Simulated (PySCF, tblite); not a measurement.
# C₁₀H₁₀Fe: changes of charge

What do calculations give for the changes of charge of C₁₀H₁₀Fe?

Computed with tblite 0.8.0 and PySCF 2.14.0 and routines of our own; the level stands in each step. Atoms count from 0.

## 1. The system as given

21 atoms, charge 0, multiplicity 1; geometry from: start built from the parent or by distance geometry.

## 2. Optimising the geometry with GFN2-xTB

What the job is given:

```
{"job": {"kind": "relax", "xc": "GFN2-xTB", "basis": "xTB"}, "charge": 0, "multiplicity": 1}
Fe     0.016600    -0.004400    -0.004900
C      1.200700     0.008400     1.615100
C      0.393500     1.147600     1.639000
C     -0.983400     0.732600     1.613700
C     -0.987700    -0.711600     1.646600
C      0.359400    -1.153400     1.628600
C      1.213200     0.006900    -1.648400
C      0.386400     1.163600    -1.631700
C     -0.971900     0.707600    -1.637300
C     -0.990600    -0.713900    -1.630500
C      0.367500    -1.156000    -1.643200
H      2.291700    -0.009700     1.619400
H      0.704000     2.192100     1.631800
H     -1.852700     1.358100     1.603000
H     -1.874300    -1.328600     1.614200
H      0.698000    -2.186000     1.639200
H      2.302800     0.007000    -1.614800
H      0.708200     2.178600    -1.620200
H     -1.863700     1.360400    -1.606600
H     -1.852900    -1.348000    -1.605700
H      0.703100    -2.175000    -1.611000
```

The run is started by

```
$ OMP_NUM_THREADS=1 python redox_run.py task.json out
```

This one command runs all jobs of the session in turn.

Standard output:

```text
step      E/eV     max force
  0    -804.74580    1.408
  1    -804.82236    0.624
  2    -804.84478    0.325
  3    -804.86658    0.255
  4    -804.87387    0.196
  5    -804.88452    0.214
  6    -804.89957    0.305
  7    -804.92481    0.368
  8    -804.95120    0.360
  9    -804.97057    0.277
 10    -804.98453    0.246
 11    -805.00006    0.285
 12    -805.01565    0.282
 13    -805.02702    0.216
 14    -805.03289    0.208
 15    -805.03582    0.131
 16    -805.03769    0.091
 17    -805.03854    0.052
 18    -805.03891    0.052
 19    -805.03923    0.046
 20    -805.03961    0.056
 21    -805.03989    0.047
 22    -805.04003    0.024
 23    -805.04008    0.018
 24    -805.04013    0.018
 25    -805.04017    0.016
 26    -805.04020    0.012
 27    -805.04022    0.012
 28    -805.04023    0.009
```

Hardware: 1 thread of Intel Xeon 6975P-C, shared host.

Relaxation path:

```tsv
step	energy from step 0 (eV)	largest force (eV/Å)
0	0.0000	1.4083
1	-0.0766	0.6235
2	-0.0990	0.3253
3	-0.1208	0.2550
4	-0.1281	0.1958
5	-0.1387	0.2143
6	-0.1538	0.3050
7	-0.1790	0.3676
8	-0.2054	0.3600
9	-0.2248	0.2767
10	-0.2387	0.2461
11	-0.2543	0.2853
12	-0.2699	0.2817
13	-0.2812	0.2162
14	-0.2871	0.2079
15	-0.2900	0.1309
16	-0.2919	0.0909
17	-0.2927	0.0521
18	-0.2931	0.0523
19	-0.2934	0.0457
20	-0.2938	0.0556
21	-0.2941	0.0468
22	-0.2942	0.0237
23	-0.2943	0.0180
24	-0.2943	0.0179
25	-0.2944	0.0162
26	-0.2944	0.0122
27	-0.2944	0.0122
28	-0.2944	0.0093
```

Close pairs (by a distance rule), those that changed most:

```tsv
bond	before (Å)	after (Å)	change (Å)
Fe0–C1	2.007	2.160	+0.153
Fe0–C5	2.026	2.159	+0.132
Fe0–C10	2.033	2.159	+0.126
Fe0–C6	2.033	2.158	+0.125
Fe0–C8	2.037	2.159	+0.122
Fe0–C7	2.037	2.158	+0.121
Fe0–C9	2.040	2.159	+0.119
Fe0–C3	2.040	2.158	+0.117
```

The next job starts from the end point, and lists it.

## 3. Infrared spectrum with GFN2-xTB

What the job is given:

```
{"job": {"kind": "ir", "xc": "GFN2-xTB", "basis": "xTB"}, "charge": 0, "multiplicity": 1}
Fe     0.000091     0.003143    -0.000669
C      1.199797    -0.000315     1.795699
C      0.374794     1.147509     1.791872
C     -0.971723     0.717255     1.788665
C     -0.978941    -0.696316     1.790282
C      0.363240    -1.139785     1.794300
C      1.202044     0.000839    -1.793400
C      0.371606     1.144869    -1.793435
C     -0.973077     0.708956    -1.793530
C     -0.973949    -0.704500    -1.793028
C      0.370302    -1.142092    -1.792801
H      2.274565    -0.006060     1.861818
H      0.711901     2.168586     1.851320
H     -1.838019     1.353580     1.847381
H     -1.852091    -1.323496     1.848920
H      0.690758    -2.163600     1.856278
H      2.277153     0.000281    -1.852502
H      0.704432     2.167024    -1.853144
H     -1.842349     1.341363    -1.853561
H     -1.843943    -1.336277    -1.852358
H      0.701303    -2.164882    -1.851823
```

Standard output:

```text
mode    cm-1     km/mol
  1      12.8      0.00
  2      91.7      0.00
  3      91.9      0.00
  4     135.4      0.00
  5     221.7      0.00
  6     221.8      0.00
  7     310.8      7.37
  8     370.7      9.96
  9     370.9      9.89
 10     520.0      0.00
 11     520.0      0.00
 12     527.7      0.00
 13     527.7      0.00
 14     760.4      6.26
 15     767.3      0.00
 16     771.3      0.00
 17     771.3      0.00
 18     774.5      0.00
 19     774.9      0.00
 20     781.9      0.00
 21     781.9      0.00
 22     789.7     11.71
 23     790.1     11.68
 24     817.6      0.01
 25     817.7      0.01
 26     827.9      0.00
 27     828.1      0.00
 28    1031.4      0.03
 29    1031.6      0.01
 30    1032.8     11.08
 31    1033.0     11.09
 32    1060.2      0.00
 33    1060.4      0.00
 34    1066.4      0.00
 35    1066.5      0.01
 36    1165.2      0.00
 37    1171.6     17.26
 38    1209.6      0.00
 39    1209.8      0.01
 40    1343.6      0.00
 41    1343.6      0.00
 42    1370.9      0.00
 43    1371.0      0.00
 44    1408.7     16.10
 45    1408.9     15.88
 46    1410.2      0.11
 47    1410.4      0.04
 48    3101.1      0.12
 49    3101.7      0.35
 50    3105.6      0.16
 51    3106.1      0.24
 52    3117.9    109.16
 53    3118.5     54.58
 54    3119.2    132.96
 55    3119.5     10.29
 56    3124.2      0.93
 57    3125.5     19.55
ZPE 420.624  H(298)-E 450.432  G(298)-E 332.645 kJ/mol  S 395.06 J/(mol K)
```

Hardware: 1 thread of Intel Xeon 6975P-C, shared host.

The strongest bands and the atoms that carry them (share of the mass-weighted mode):

```tsv
cm⁻¹	km/mol	atoms
790	11.7	H13 16 %, H18 16 %, H15 13 %, H20 12 %
1172	17.3	
1409	16.1	C8 11 %, C10 10 %
1409	15.9	
3118	109.2	H12 33 %, H14 28 %, H11 18 %
3118	54.6	H19 31 %, H16 28 %, H18 14 %, H17 13 %
3119	133.0	H13 21 %, H15 19 %, H11 18 %, H20 15 %
3126	19.6	H13 13 %, H14 12 %, H17 11 %
```

## 4. Single point (C₁₀H₁₀Fe): CAM-B3LYP-D3(BJ)/ma-def2-SVP

Geometry: PBE0-D3(BJ)/def2-SVP.

What the job is given:

```
{"job": {"kind": "sp", "xc": "CAM-B3LYP", "basis": "ma-def2-SVP", "d3": "d3bj", "grid": 2}, "charge": 0, "multiplicity": 1}
Fe     0.000321     0.001711     0.000374
C      1.211434    -0.000304     1.638148
C      0.376095     1.155187     1.635854
C     -0.980919     0.717968     1.634323
C     -0.984428    -0.707779     1.635260
C      0.370408    -1.151654     1.637345
C      1.212814     0.001082    -1.637397
C      0.374985     1.154611    -1.636754
C     -0.980939     0.714428    -1.636074
C     -0.981281    -0.711200    -1.635850
C      0.374426    -1.152037    -1.636375
H      2.300191    -0.003008     1.619510
H      0.715138     2.189793     1.615236
H     -1.860150     1.359983     1.611914
H     -1.866789    -1.345515     1.613711
H      0.704361    -2.187940     1.618152
H      2.301558     0.000811    -1.617774
H      0.711723     2.189982    -1.616711
H     -1.861608     1.354517    -1.614996
H     -1.862252    -1.350867    -1.614579
H      0.710647    -2.187569    -1.616088
```

Standard output (excerpt; [...] marks lines left out):

```text
coarse grid: 83976 points
cycle   1  E = -1637.6508690139  dE =  1.374e+01  |g| = 5.960e+00  |ddm| = 1.571e+01
cycle   2  E = -1600.1962435897  dE =  3.745e+01  |g| = 1.281e+01  |ddm| = 3.262e+02
cycle   3  E = -1638.5301723712  dE = -3.833e+01  |g| = 6.828e+00  |ddm| = 2.821e+02
cycle   4  E = -1646.3431411225  dE = -7.813e+00  |g| = 4.743e+00  |ddm| = 3.741e+01
cycle   5  E = -1645.9687816399  dE =  3.744e-01  |g| = 5.055e+00  |ddm| = 6.066e+00
cycle   6  E = -1645.8807900728  dE =  8.799e-02  |g| = 5.095e+00  |ddm| = 1.792e-01
cycle   7  E = -1646.7256034870  dE = -8.448e-01  |g| = 4.698e+00  |ddm| = 2.253e+00
cycle   8  E = -1647.3223528390  dE = -5.967e-01  |g| = 4.357e+00  |ddm| = 2.417e+00
cycle   9  E = -1647.7657445680  dE = -4.434e-01  |g| = 4.052e+00  |ddm| = 1.307e+00
cycle  10  E = -1635.3784202731  dE =  1.239e+01  |g| = 5.641e+00  |ddm| = 5.884e+03
[... 6 cycles left out ...]
cycle  17  E = -1646.4214520213  dE = -6.068e-01  |g| = 4.817e+00  |ddm| = 2.608e+00
cycle  18  E = -1644.1131231732  dE =  2.308e+00  |g| = 5.767e+00  |ddm| = 6.053e+00
cycle  19  E = -1646.5894029505  dE = -2.476e+00  |g| = 4.740e+00  |ddm| = 2.207e+01
cycle  20  E = -1650.1523037372  dE = -3.563e+00  |g| = 7.344e-01  |ddm| = 1.326e+01
cycle  21  E = -1650.2331848445  dE = -8.088e-02  |g| = 1.184e-01  |ddm| = 1.859e+00
cycle  22  E = -1650.2359481166  dE = -2.763e-03  |g| = 7.592e-02  |ddm| = 5.945e-01
cycle  23  E = -1650.2364574662  dE = -5.093e-04  |g| = 5.507e-02  |ddm| = 2.897e-01
cycle  24  E = -1650.2368346011  dE = -3.771e-04  |g| = 2.619e-02  |ddm| = 2.111e-01
cycle  25  E = -1650.2369398604  dE = -1.053e-04  |g| = 5.586e-03  |ddm| = 1.609e-01
cycle  26  E = -1650.2369463577  dE = -6.497e-06  |g| = 1.589e-03  |ddm| = 5.623e-02
final grid: 179056 points
cycle  27  E = -1650.2369730100  dE =  3.712e-06  |g| = 5.391e-03  |ddm| = 2.560e-02
cycle  28  E = -1650.2369013877  dE =  7.162e-05  |g| = 2.295e-02  |ddm| = 7.530e-02
cycle  29  E = -1650.2369771442  dE = -7.576e-05  |g| = 9.348e-04  |ddm| = 6.016e-02
cycle  30  E = -1650.2369773408  dE = -1.966e-07  |g| = 4.603e-05  |ddm| = 3.436e-03
cycle  31  E = -1650.2369773423  dE = -1.414e-09  |g| = 2.913e-05  |ddm| = 4.401e-04
converged SCF energy = -1650.2369773423
```

It took 69 s on 1 thread of Intel Xeon 6975P-C, shared host; peak memory 1.5 GiB.

Orbitals, density, ELF and potential are computed afterwards from the orbital file.

Frontier orbitals at CAM-B3LYP/ma-def2-SVP, with the share of their density that lies nearest to each atom:

```tsv
orbital	energy (eV)	lies on
HOMO	-7.40	Fe0 80 %
LUMO	0.18	10 H atoms about 9 % each
```

ELF in a plane through or near 5 of the atoms.

Ten even steps from ' ' (0.00) to '@' (1.00):
```
                                                        
                                                        
                                                        
                                                        
                                                        
                                                        
        ..::--------::..        ..::--------::..        
      ..--**%%@@@@%%##==......::==%%%%@@@@%%**--..      
        ::++##%%%%%%##::..----..::##%%%%%%##++::        
              ........--##++==##--........              
              ........--##**==##--........              
        --++**++----++--..----..--++--::++**++--        
      ..++****..**==--**--::::--**--++%%::****++..      
      ..--++##%%@@@@%%++::....::++%%@@@@%%##++--..      
        ::++@@@@@@@@@@**..    ..**@@@@@@@@@@++::        
        ..++@@@@@@@@@@++        ++@@@@@@@@@@++..        
          ..**%%@@@@%%::        ::%%@@@@%%**::          
                                                        
                                                        
                                                        
```
The map spans 8.5 Å across and 9.8 Å up, centred on the molecule. Atoms in the plane (x, y in Å): Fe0 (0.0, 0.0), C1 (1.6, -1.2), C6 (-1.6, -1.2), H11 (1.6, -2.3), H16 (-1.6, -2.3).

log10 of the density (e/Å³) in the same plane.

Values, 10 rows by 14 columns:
```
-4.0 -4.0 -4.0 -4.0 -4.0 -4.0 -4.0 -4.0 -4.0 -4.0 -4.0 -4.0 -4.0 -4.0
-4.0 -4.0 -4.0 -3.7 -3.6 -3.7 -3.9 -3.9 -3.8 -3.6 -3.7 -3.9 -4.0 -4.0
-4.0 -3.3 -2.6 -2.3 -2.1 -2.2 -2.5 -2.6 -2.4 -2.1 -2.2 -2.4 -3.0 -3.7
-3.3 -2.4 -1.5 -0.9 -0.5 -0.7 -1.3 -1.4 -1.1 -0.5 -0.6 -1.2 -2.0 -2.8
-3.2 -2.2 -1.1 -0.3  0.2  0.0 -0.2  0.1 -0.3  0.2  0.1 -0.7 -1.8 -2.6
-3.3 -2.3 -1.4 -0.7 -0.4 -0.3  0.9  1.6  0.2 -0.3 -0.5 -1.0 -1.9 -2.8
-3.1 -2.2 -1.1 -0.2  1.6  0.1 -0.6 -0.7 -0.3  1.4  0.2 -0.6 -1.8 -2.6
-3.5 -2.6 -1.6 -0.6  0.2 -0.2 -1.3 -1.6 -0.9  0.2 -0.1 -1.1 -2.2 -3.0
-4.0 -3.4 -2.6 -1.9 -1.5 -1.6 -2.4 -2.6 -2.1 -1.5 -1.6 -2.2 -3.1 -3.8
-4.0 -4.0 -3.9 -3.5 -3.4 -3.4 -3.8 -3.9 -3.6 -3.4 -3.4 -3.7 -4.0 -4.0
```
The map spans 8.5 Å across and 9.8 Å up, centred on the molecule. Atoms in the plane (x, y in Å): Fe0 (0.0, 0.0), C1 (1.6, -1.2), C6 (-1.6, -1.2), H11 (1.6, -2.3), H16 (-1.6, -2.3).

On the surface of density 0.002 e/bohr³ the electrostatic potential runs from -0.77 V near C1 to 0.82 V near H18.

## 5. Relaxing the molecule with GFN2-xTB

This step treats C₁₀H₁₀Fe+ (doublet).

What the job is given:

```
{"job": {"kind": "relax", "xc": "GFN2-xTB", "basis": "xTB"}, "charge": 1, "multiplicity": 2}
Fe     0.014200    -0.002200    -0.005700
C      1.192000     0.008200     1.739000
C      0.395200     1.145700     1.720700
C     -0.983000     0.739100     1.635200
C     -0.990300    -0.708800     1.670100
C      0.355800    -1.147800     1.713800
C      1.205100     0.007900    -1.772200
C      0.386100     1.161300    -1.714900
C     -0.972800     0.711000    -1.659800
C     -0.991700    -0.714400    -1.653300
C      0.366700    -1.151100    -1.727000
H      2.284400    -0.012400     1.774600
H      0.713900     2.188700     1.726000
H     -1.849100     1.369500     1.612300
H     -1.876400    -1.327100     1.626300
H      0.697900    -2.180600     1.738500
H      2.296000     0.007700    -1.769900
H      0.713900     2.175500    -1.716700
H     -1.862700     1.367000    -1.617600
H     -1.852200    -1.351500    -1.616700
H      0.708000    -2.169600    -1.707500
```

Standard output:

```text
step      E/eV     max force
  0    -793.38025    1.558
  1    -793.45609    0.625
  2    -793.47748    0.281
  3    -793.49728    0.256
  4    -793.50433    0.200
  5    -793.51306    0.198
  6    -793.52625    0.268
  7    -793.55172    0.406
  8    -793.58188    0.440
  9    -793.60461    0.420
 10    -793.61976    0.376
 11    -793.63190    0.301
 12    -793.64237    0.271
 13    -793.65085    0.180
 14    -793.65522    0.104
 15    -793.65736    0.091
 16    -793.65914    0.103
 17    -793.66045    0.068
 18    -793.66109    0.055
 19    -793.66141    0.047
 20    -793.66167    0.041
 21    -793.66188    0.036
 22    -793.66199    0.021
 23    -793.66204    0.015
 24    -793.66207    0.018
 25    -793.66212    0.021
 26    -793.66216    0.019
 27    -793.66219    0.013
 28    -793.66222    0.012
 29    -793.66224    0.013
 30    -793.66227    0.011
 31    -793.66228    0.007
```

Hardware: 1 thread of Intel Xeon 6975P-C, shared host.

Step by step:

```tsv
step	energy from step 0 (eV)	largest force (eV/Å)
0	0.0000	1.5585
1	-0.0758	0.6250
2	-0.0972	0.2807
3	-0.1170	0.2563
4	-0.1241	0.2001
5	-0.1328	0.1980
6	-0.1460	0.2685
7	-0.1715	0.4060
8	-0.2016	0.4402
9	-0.2244	0.4195
10	-0.2395	0.3755
11	-0.2516	0.3006
12	-0.2621	0.2706
13	-0.2706	0.1803
14	-0.2750	0.1038
15	-0.2771	0.0910
16	-0.2789	0.1026
17	-0.2802	0.0683
18	-0.2808	0.0553
19	-0.2812	0.0472
20	-0.2814	0.0408
21	-0.2816	0.0365
22	-0.2817	0.0208
23	-0.2818	0.0152
24	-0.2818	0.0178
25	-0.2819	0.0206
26	-0.2819	0.0185
27	-0.2819	0.0134
28	-0.2820	0.0124
29	-0.2820	0.0133
30	-0.2820	0.0108
31	-0.2820	0.0073
```

Close pairs (by a distance rule), those that changed most:

```tsv
bond	before (Å)	after (Å)	change (Å)
Fe0–C8	2.054	2.183	+0.129
Fe0–C9	2.058	2.184	+0.126
Fe0–C3	2.058	2.183	+0.125
Fe0–C5	2.094	2.202	+0.107
Fe0–C1	2.105	2.212	+0.107
Fe0–C4	2.078	2.184	+0.106
Fe0–C10	2.099	2.202	+0.102
Fe0–C7	2.101	2.200	+0.099
```

The final coordinates are the input of the step that follows.

## 6. Infrared spectrum with GFN2-xTB

What the job is given:

```
{"job": {"kind": "ir", "xc": "GFN2-xTB", "basis": "xTB"}, "charge": 1, "multiplicity": 2}
Fe     0.020968     0.004708    -0.000737
C      1.199009    -0.000423     1.871523
C      0.376454     1.150351     1.844757
C     -0.972507     0.723436     1.805427
C     -0.982756    -0.692334     1.808956
C      0.359651    -1.139050     1.849642
C      1.202076     0.001695    -1.870111
C      0.372108     1.147176    -1.847211
C     -0.973965     0.711415    -1.810567
C     -0.975141    -0.704244    -1.810513
C      0.370146    -1.142275    -1.847395
H      2.270244    -0.008286     1.978530
H      0.713297     2.169060     1.931911
H     -1.838443     1.360747     1.859493
H     -1.857425    -1.317094     1.866353
H      0.682047    -2.162128     1.940500
H      2.273584     0.000954    -1.973065
H      0.702266     2.168081    -1.933315
H     -1.843782     1.342764    -1.868125
H     -1.845701    -1.334633    -1.868112
H      0.698696    -2.163808    -1.932852
```

Standard output:

```text
mode    cm-1     km/mol
  1       3.8      0.01
  2      65.6      1.22
  3      66.3      1.20
  4     153.1      0.00
  5     214.5      0.08
  6     214.7      0.02
  7     299.9     11.53
  8     300.5     11.43
  9     334.9     13.27
 10     482.4      0.00
 11     483.7      0.00
 12     502.8      0.01
 13     505.5      0.01
 14     766.1      0.00
 15     766.1      0.02
 16     775.3     40.80
 17     780.5      0.38
 18     782.2      0.01
 19     782.4      0.00
 20     807.6      0.03
 21     807.7      0.08
 22     815.7      9.84
 23     815.9      9.65
 24     837.6      0.00
 25     837.9      0.01
 26     839.0      0.02
 27     839.2      0.02
 28    1024.0     18.17
 29    1024.1     17.88
 30    1024.3      1.09
 31    1024.3      1.15
 32    1048.7      0.01
 33    1049.4      0.01
 34    1057.3      0.01
 35    1057.5      0.02
 36    1158.3      0.00
 37    1165.9      0.20
 38    1191.7      0.03
 39    1192.0      0.01
 40    1303.6      0.00
 41    1304.8      0.00
 42    1348.7      0.00
 43    1350.4      0.00
 44    1389.4      0.52
 45    1389.4      0.52
 46    1392.4      0.00
 47    1392.4      0.00
 48    3116.6      0.03
 49    3116.9      0.02
 50    3118.4      0.04
 51    3118.9      0.05
 52    3130.9      0.03
 53    3131.4      0.02
 54    3133.2      0.00
 55    3133.4      0.01
 56    3134.4      0.11
 57    3137.1      2.36
ZPE 418.937  H(298)-E 449.526  G(298)-E 323.075 kJ/mol  S 424.12 J/(mol K)
```

Hardware: 1 thread of Intel Xeon 6975P-C, shared host.

The strongest bands and the atoms that carry them (share of the mass-weighted mode):

```tsv
cm⁻¹	km/mol	atoms
300	11.5	Fe0 55 %
300	11.4	Fe0 55 %
335	13.3	Fe0 69 %
775	40.8	H16 11 %, H20 10 %, H17 10 %
816	9.8	H12 17 %, H17 15 %, H14 12 %, H19 12 %
816	9.7	H13 17 %, H18 15 %, H11 15 %, H16 13 %
1024	18.2	H20 20 %, H18 20 %
1024	17.9	H19 23 %, H16 16 %, H17 13 %
```

## 7. Single point (C₁₀H₁₀Fe): CAM-B3LYP-D3(BJ)/ma-def2-SVP

Geometry: PBE0-D3(BJ)/def2-SVP, that of another charge or spin state.

What the job is given:

```
{"job": {"kind": "sp", "xc": "CAM-B3LYP", "basis": "ma-def2-SVP", "d3": "d3bj", "grid": 2}, "charge": 0, "multiplicity": 1}
Fe    -0.002085     0.003936    -0.000460
C      1.202683    -0.000421     1.761993
C      0.377742     1.153263     1.717496
C     -0.980490     0.724463     1.655781
C     -0.987033    -0.704961     1.658772
C      0.366789    -1.146090     1.722546
C      1.204666     0.002106    -1.761241
C      0.374618     1.152274    -1.719956
C     -0.981820     0.717790    -1.658545
C     -0.982312    -0.711674    -1.658558
C      0.373589    -1.147170    -1.720175
H      2.292828    -0.005696     1.774695
H      0.725042     2.186384     1.709415
H     -1.856501     1.371453     1.621180
H     -1.868898    -1.344053     1.625808
H      0.704226    -2.182512     1.717501
H      2.294825     0.001558    -1.772900
H      0.717398     2.186924    -1.713183
H     -1.860585     1.361140    -1.625961
H     -1.861540    -1.354379    -1.625515
H      0.715525    -2.182106    -1.712662
```

Standard output:

```text
coarse grid: 83976 points
cycle   1  E = -1637.3116714124  dE =  1.396e+01  |g| = 5.839e+00  |ddm| = 1.619e+01
cycle   2  E = -1594.3148781389  dE =  4.300e+01  |g| = 1.290e+01  |ddm| = 3.233e+02
cycle   3  E = -1638.1212400175  dE = -4.381e+01  |g| = 6.779e+00  |ddm| = 2.782e+02
cycle   4  E = -1646.4469119756  dE = -8.326e+00  |g| = 4.641e+00  |ddm| = 4.027e+01
cycle   5  E = -1646.1601765635  dE =  2.867e-01  |g| = 4.907e+00  |ddm| = 6.203e+00
cycle   6  E = -1646.2387535018  dE = -7.858e-02  |g| = 4.870e+00  |ddm| = 1.834e-01
cycle   7  E = -1646.8693574517  dE = -6.306e-01  |g| = 4.530e+00  |ddm| = 1.476e+00
cycle   8  E = -1647.8045811061  dE = -9.352e-01  |g| = 3.947e+00  |ddm| = 2.982e+00
cycle   9  E = -1648.6395073451  dE = -8.349e-01  |g| = 3.277e+00  |ddm| = 2.643e+00
cycle  10  E = -1648.1066524218  dE =  5.329e-01  |g| = 3.571e+00  |ddm| = 1.496e+01
cycle  11  E = -1650.1771003916  dE = -2.070e+00  |g| = 6.351e-01  |ddm| = 1.344e+01
cycle  12  E = -1650.2294437828  dE = -5.234e-02  |g| = 1.770e-01  |ddm| = 1.373e+00
cycle  13  E = -1650.2331893276  dE = -3.746e-03  |g| = 9.182e-02  |ddm| = 2.912e-01
cycle  14  E = -1650.2344634105  dE = -1.274e-03  |g| = 6.043e-03  |ddm| = 2.843e-01
cycle  15  E = -1650.2344705975  dE = -7.187e-06  |g| = 3.622e-03  |ddm| = 3.152e-02
cycle  16  E = -1650.2344730574  dE = -2.460e-06  |g| = 1.393e-03  |ddm| = 1.218e-02
final grid: 179056 points
cycle  17  E = -1650.2345442815  dE =  4.001e-06  |g| = 5.569e-03  |ddm| = 3.145e-02
cycle  18  E = -1650.2344652651  dE =  7.902e-05  |g| = 2.377e-02  |ddm| = 7.634e-02
cycle  19  E = -1650.2345489157  dE = -8.365e-05  |g| = 2.814e-04  |ddm| = 6.404e-02
cycle  20  E = -1650.2345489415  dE = -2.584e-08  |g| = 8.464e-05  |ddm| = 1.148e-03
cycle  21  E = -1650.2345489582  dE = -1.666e-08  |g| = 5.023e-05  |ddm| = 1.687e-03
cycle  22  E = -1650.2345489615  dE = -3.375e-09  |g| = 2.561e-05  |ddm| = 4.385e-04
converged SCF energy = -1650.2345489615
```

It took 49 s on 1 thread of Intel Xeon 6975P-C, shared host; peak memory 1.5 GiB.

## 8. Single point (C₁₀H₁₀Fe+ (doublet)): CAM-B3LYP-D3(BJ)/ma-def2-SVP

Geometry: PBE0-D3(BJ)/def2-SVP.

The job, as its differences from that of step 7:

```diff
@@ -1,2 +1,2 @@
-{"job": {"kind": "sp", "xc": "CAM-B3LYP", "basis": "ma-def2-SVP", "d3": "d3bj", "grid": 2}, "charge": 0, "multiplicity": 1}
+{"job": {"kind": "sp", "xc": "CAM-B3LYP", "basis": "ma-def2-SVP", "d3": "d3bj", "grid": 2}, "charge": 1, "multiplicity": 2}
 Fe    -0.002085     0.003936    -0.000460
```

Standard output:

```text
final grid: 179056 points
cycle   1  E = -1649.9972435863  dE = -8.868e-10  |g| = 3.584e-05  |ddm| = 1.605e-04
converged SCF energy = -1649.9972435863
```

Wall time 9.1 min (1 thread of Intel Xeon 6975P-C, shared host); peak memory 1.6 GiB.

[end of part 1 of 2]
